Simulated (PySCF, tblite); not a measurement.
# C₅H₇FO₃: a rotation path, then NMR shifts on frames

Aim: move C₅H₇FO₃ (`O=C1OCC[C@H](CF)O1`) away from its starting geometry and see how NMR shifts follow the geometry.

The runs use tblite 0.8.0 and PySCF 2.14.0, with density-fitted response routines of our own; the level of theory stands in each step. All values are computed, except where a source is named. Atoms are numbered from 0 throughout.

## Step 1: Starting geometry

16 atoms, charge 0, multiplicity 1; geometry from: GFN2-xTB.

Bonds of the start (Å): O0–C1 1.19, C1–O2 1.33, O2–C3 1.42, C3–C4 1.52, C4–C5 1.53, C5–C6 1.54, C6–F7 1.37, C5–O8 1.43, O8–C1 1.34, C3–H9 1.09, C3–H10 1.09, C4–H11 1.09, C4–H12 1.09, C5–H13 1.10, C6–H14 1.09, C6–H15 1.09.

## Step 2: The rotation path with GFN2-xTB

What the job is given:

```
{"job": {"kind": "neb", "xc": "GFN2-xTB", "basis": "xTB", "atoms": [7, 6, 5, 8], "turn": 120}, "charge": 0, "multiplicity": 1}
O     -1.504342     2.821647    -0.026138
C     -1.102454     1.699700    -0.017928
O     -1.886555     0.695022     0.368893
C     -1.353303    -0.614190     0.525959
C     -0.383619    -0.934022    -0.603698
C      0.695065     0.148278    -0.635178
C      1.844915    -0.095770     0.352216
F      1.399861    -0.443321     1.600021
O      0.154143     1.450812    -0.422357
H     -0.861769    -0.685212     1.501145
H     -2.218312    -1.280558     0.513710
H     -0.926059    -0.934209    -1.551330
H      0.068867    -1.912377    -0.451810
H      1.159149     0.195324    -1.630491
H      2.472504    -0.920560     0.001561
H      2.434311     0.818381     0.464014
```

Level: GFN2-xTB climbing-image nudged elastic band, gas phase.

Started as:

```
> OMP_NUM_THREADS=1 python probes_run.py task.json out
```

One launch serves the whole session: the jobs run in the order shown.

The log of the run:

```text
image   E - E0 / eV
  0      -0.0000
  1       0.0064
  2       0.0206
  3       0.0364
  4       0.0450
  5       0.0367
  6       0.0117
  7      -0.0191
  8      -0.0500
```

Hardware: 1 thread of Arm Neoverse V1, shared host.

The final band, with the dihedral F7–C6–C5–O8:

| image | dihedral (°) | energy (eV) | energy (kcal/mol) |
| --- | --- | --- | --- |
| 0 | 80 | 0.000 | 0.0 |
| 1 | 92 | 0.006 | 0.1 |
| 2 | 105 | 0.021 | 0.5 |
| 3 | 118 | 0.036 | 0.8 |
| 4 | 131 | 0.045 | 1.0 |
| 5 | 145 | 0.037 | 0.8 |
| 6 | 158 | 0.012 | 0.3 |
| 7 | 172 | -0.019 | -0.4 |
| 8 | 186 | -0.050 | -1.2 |

## Step 3: NMR shieldings: image 0, PBE0/pcSseg-1

What the job is given:

```
{"job": {"kind": "nmr", "xc": "PBE0", "basis": "pcSseg-1", "pop": false}, "charge": 0, "multiplicity": 1}
O     -1.504300     2.821600    -0.026100
C     -1.102500     1.699700    -0.017900
O     -1.886600     0.695000     0.368900
C     -1.353300    -0.614200     0.526000
C     -0.383600    -0.934000    -0.603700
C      0.695100     0.148300    -0.635200
C      1.844900    -0.095800     0.352200
F      1.399900    -0.443300     1.600000
O      0.154100     1.450800    -0.422400
H     -0.861800    -0.685200     1.501100
H     -2.218300    -1.280600     0.513700
H     -0.926100    -0.934200    -1.551300
H      0.068900    -1.912400    -0.451800
H      1.159100     0.195300    -1.630500
H      2.472500    -0.920600     0.001600
H      2.434300     0.818400     0.464000
```

With the program's defaults for keys left out, this is: GIAO PBE0/pcSseg-1 NMR shielding, non-relativistic, gas phase.

The log of the run:

```text
coarse grid: 14120 points
cycle   1  E = -519.3465209912  dE =  1.689e+00  |g| = 1.091e+00  |ddm| = 3.526e+00
cycle   2  E = -518.9093291083  dE =  4.372e-01  |g| = 1.902e+00  |ddm| = 1.851e+00
cycle   3  E = -519.5386166218  dE = -6.293e-01  |g| = 3.268e-01  |ddm| = 1.340e+00
cycle   4  E = -519.5570145489  dE = -1.840e-02  |g| = 9.324e-02  |ddm| = 2.474e-01
cycle   5  E = -519.5583657196  dE = -1.351e-03  |g| = 1.726e-02  |ddm| = 5.150e-02
cycle   6  E = -519.5584277393  dE = -6.202e-05  |g| = 6.324e-03  |ddm| = 1.644e-02
cycle   7  E = -519.5584358707  dE = -8.131e-06  |g| = 1.220e-03  |ddm| = 4.643e-03
final grid: 138872 points
cycle   8  E = -519.6520104813  dE = -3.273e-05  |g| = 1.552e-02  |ddm| = 2.624e-02
cycle   9  E = -519.6519568276  dE =  5.365e-05  |g| = 2.324e-02  |ddm| = 2.354e-02
cycle  10  E = -519.6520532807  dE = -9.645e-05  |g| = 2.542e-03  |ddm| = 1.457e-02
cycle  11  E = -519.6520544024  dE = -1.122e-06  |g| = 4.341e-04  |ddm| = 1.602e-03
cycle  12  E = -519.6520544324  dE = -2.998e-08  |g| = 1.382e-04  |ddm| = 3.732e-04
cycle  13  E = -519.6520544360  dE = -3.600e-09  |g| = 2.898e-05  |ddm| = 1.125e-04
cycle  14  E = -519.6520544361  dE = -1.469e-10  |g| = 9.644e-06  |ddm| = 3.048e-05
converged SCF energy = -519.6520544361

GIAO shielding tensors (ppm)
atom      isotropic    diamagn.    paramagn.     s11        s22        s33       span
  0 O        2.042     396.190    -394.148   -148.350   -108.953    263.428    411.778
  1 C       37.344     244.785    -207.441    -58.870     64.297    106.604    165.474
  2 O      189.712     395.152    -205.441     62.059    245.257    261.819    199.760
  3 C      119.910     246.186    -126.277     94.745    105.411    159.573     64.828
  4 C      160.687     250.776     -90.089    155.100    160.185    166.776     11.675
  5 C      108.665     246.763    -138.098     87.938     96.835    141.223     53.285
  6 C       94.557     239.723    -145.167     65.025     85.334    133.312     68.287
  7 F      435.668     475.085     -39.417    396.426    434.297    476.281     79.855
  8 O      177.254     399.054    -221.800     68.037    212.632    251.094    183.057
  9 H       26.774      30.116      -3.342     23.017     26.710     30.595      7.578
 10 H       27.352      28.565      -1.213     22.543     26.702     32.811     10.267
 11 H       29.441      30.678      -1.237     25.216     27.088     36.018     10.802
 12 H       29.890      30.912      -1.022     25.873     28.229     35.570      9.697
 13 H       27.297      30.435      -3.139     23.645     26.323     31.922      8.278
 14 H       26.995      28.261      -1.266     22.865     26.726     31.394      8.530
 15 H       26.317      27.617      -1.300     22.145     26.119     30.688      8.543
```

Wall time 35 s (1 thread of Arm Neoverse V1, shared host); peak memory 1 GiB.

The references, computed at this level on geometries of the same kind, shield at (ppm): ¹H TMS 31.72, ¹³C TMS 186.9, ¹⁹F CFCl3 170.9, ¹⁷O H2O 336.1. Their shielding less the atom's gives the shift. The references are single molecules in the gas phase, so shifts against H2O, NH3, PH3, H3PO4 or CFCl3 are not on the usual liquid scales and can be off by tens of ppm. Each atom is listed at this fixed geometry, with no averaging over motion; a spectrum would average atoms that exchange fast.

| atoms | environment | σ (ppm) | δ (ppm) |
| --- | --- | --- | --- |
| C1 | carbonate carbon | 37.3 | 149.6 |
| C6 | sp3 CH2 bonded to F | 94.6 | 92.4 |
| C5 | sp3 CH bonded to O | 108.7 | 78.3 |
| C3 | sp3 CH2 bonded to O | 119.9 | 67.0 |
| C4 | sp3 CH2 in a ring | 160.7 | 26.2 |
| H15 | hydrogen on an sp3 CH2 bonded to F | 26.32 | 5.40 |
| H9 | hydrogen on an sp3 CH2 bonded to O | 26.77 | 4.94 |
| H14 | hydrogen on an sp3 CH2 bonded to F | 26.99 | 4.72 |
| H13 | hydrogen on an sp3 CH bonded to O | 27.30 | 4.42 |
| H10 | hydrogen on an sp3 CH2 bonded to O | 27.35 | 4.36 |
| H11 | hydrogen on an sp3 CH2 in a ring | 29.44 | 2.28 |
| H12 | hydrogen on an sp3 CH2 in a ring | 29.89 | 1.83 |
| O0 | carbonate carbonyl oxygen | 2.0 | 334.0 |
| O8 | carbonate alkoxy oxygen | 177.3 | 158.8 |
| O2 | carbonate alkoxy oxygen | 189.7 | 146.4 |
| F7 | fluorine on an sp3 carbon | 435.7 | -264.7 |

Ring of atoms C1, O2, C3, C4, C5, O8: NICS(0) -3.1, NICS(1) -1.9, NICS(1)zz -0.6 ppm (means of both faces).

The fields below are evaluated on a grid from the run's orbitals.

Frontier orbitals at PBE0/pcSseg-1, with the share of their density that lies nearest to each atom:

| orbital | energy (eV) | lies on |
| --- | --- | --- |
| HOMO | -8.17 | O0 74 %; O2, O8 about 7 % each |
| LUMO | 0.75 | H13 20 %; H11, H12, H14 about 14 % each |

ELF in a plane through or near 6 of the atoms.

Ten even steps from ' ' (0.00) to '@' (1.00):
```
                                                        
                                                        
                                  ......                
                                --******++--..          
                        ....    ::##%%%%%%##==::        
            --**##..    ++++::  ::####==@@%%**--        
          ++@@@@@@##..  **%%##++==**####**++--..        
        ..++@@@@@@@@==  ==######++::::--                
          ..**%%@@##**--..----::--##%%##**++::          
        ::++##%%::++==##--::    ..**--**@@%%++::        
      ..##@@@@@@%%--==--......::==%%%%######--..        
        %%@@@@@@##::      ..++##::--==::                
        ..++%%**..      ------++==##@@@@##--            
                      ++**==....==@@@@@@@@@@..          
                    ..****==    ..%%@@@@@@##            
                      ..::..      --**%%==..            
                                                        
                                                        
                                                        
                                                        
```
The map spans 10.4 Å across and 10.1 Å up, centred on the molecule. Atoms in the plane (x, y in Å): O0 (2.1, 2.4), O2 (2.0, 0.3), C3 (1.2, -0.9), C6 (-1.8, 0.3), H10 (1.9, -1.7), H15 (-2.2, 1.3).

On the surface of density 0.002 e/bohr³ the electrostatic potential runs from -2.11 V near O0 to 1.59 V near H14.

## Step 4: Shielding tensors: image 2, PBE0/pcSseg-1

What the job is given:

```
{"job": {"kind": "nmr", "xc": "PBE0", "basis": "pcSseg-1", "pop": false}, "charge": 0, "multiplicity": 1}
O     -1.474300     2.842600    -0.133500
C     -1.084000     1.717800    -0.080200
O     -1.875700     0.738600     0.352200
C     -1.349600    -0.566700     0.558800
C     -0.401200    -0.945200    -0.570300
C      0.693600     0.118400    -0.647100
C      1.843000    -0.102900     0.356300
F      1.472000    -0.903100     1.406100
O      0.170400     1.436500    -0.470300
H     -0.840500    -0.602500     1.527800
H     -2.221400    -1.222500     0.590300
H     -0.952400    -0.965400    -1.512000
H      0.030200    -1.927900    -0.388400
H      1.135300     0.134900    -1.651900
H      2.688700    -0.600300    -0.125800
H      2.158400     0.856700     0.776600
```

With the program's defaults for keys left out, this is: GIAO PBE0/pcSseg-1 NMR shielding, non-relativistic, gas phase.

The log of the run:

```text
coarse grid: 14120 points
cycle   1  E = -519.3438084360  dE =  1.683e+00  |g| = 1.091e+00  |ddm| = 3.523e+00
cycle   2  E = -518.9064036944  dE =  4.374e-01  |g| = 1.902e+00  |ddm| = 1.832e+00
cycle   3  E = -519.5354351651  dE = -6.290e-01  |g| = 3.284e-01  |ddm| = 1.332e+00
cycle   4  E = -519.5540118420  dE = -1.858e-02  |g| = 9.224e-02  |ddm| = 2.460e-01
cycle   5  E = -519.5553349825  dE = -1.323e-03  |g| = 1.717e-02  |ddm| = 5.094e-02
cycle   6  E = -519.5553964980  dE = -6.152e-05  |g| = 6.246e-03  |ddm| = 1.635e-02
cycle   7  E = -519.5554044484  dE = -7.950e-06  |g| = 1.223e-03  |ddm| = 4.650e-03
final grid: 138872 points
cycle   8  E = -519.6496186855  dE = -3.904e-05  |g| = 1.529e-02  |ddm| = 2.853e-02
cycle   9  E = -519.6495673325  dE =  5.135e-05  |g| = 2.279e-02  |ddm| = 2.307e-02
cycle  10  E = -519.6496603329  dE = -9.300e-05  |g| = 2.513e-03  |ddm| = 1.426e-02
cycle  11  E = -519.6496614232  dE = -1.090e-06  |g| = 4.668e-04  |ddm| = 1.607e-03
cycle  12  E = -519.6496614580  dE = -3.482e-08  |g| = 1.423e-04  |ddm| = 3.850e-04
cycle  13  E = -519.6496614618  dE = -3.791e-09  |g| = 3.295e-05  |ddm| = 1.154e-04
cycle  14  E = -519.6496614620  dE = -2.017e-10  |g| = 1.121e-05  |ddm| = 3.398e-05
converged SCF energy = -519.6496614620

GIAO shielding tensors (ppm)
atom      isotropic    diamagn.    paramagn.     s11        s22        s33       span
  0 O        2.266     396.198    -393.932   -147.062   -109.410    263.271    410.334
  1 C       37.669     244.896    -207.228    -58.150     64.892    106.265    164.415
  2 O      188.055     395.272    -207.217     60.567    242.856    260.743    200.176
  3 C      119.437     246.390    -126.953     93.631    105.736    158.945     65.314
  4 C      162.552     250.608     -88.056    152.875    165.174    169.608     16.732
  5 C      108.655     247.227    -138.572     86.905     97.580    141.481     54.576
  6 C       94.471     239.717    -145.245     63.219     84.581    135.613     72.394
  7 F      433.917     474.762     -40.846    386.269    425.720    489.762    103.493
  8 O      170.050     399.161    -229.112     60.339    193.439    256.372    196.033
  9 H       26.961      30.218      -3.257     22.702     27.240     30.942      8.240
 10 H       27.322      28.602      -1.281     22.477     26.783     32.705     10.228
 11 H       29.580      30.663      -1.083     25.261     27.193     36.285     11.024
 12 H       29.744      30.664      -0.920     25.409     28.536     35.287      9.878
 13 H       27.010      30.532      -3.523     23.233     25.966     31.830      8.596
 14 H       26.728      27.873      -1.144     22.052     26.890     31.244      9.192
 15 H       26.331      27.941      -1.609     22.390     26.737     29.867      7.477
```

It took 27 s on 1 thread of Arm Neoverse V1, shared host; peak memory 0.85 GiB.

This run: δ C1 149.3, C6 92.5, C5 78.3, C3 67.5, H15 5.39, H14 4.99 ppm.

(Part 1 of 2 ends here.)
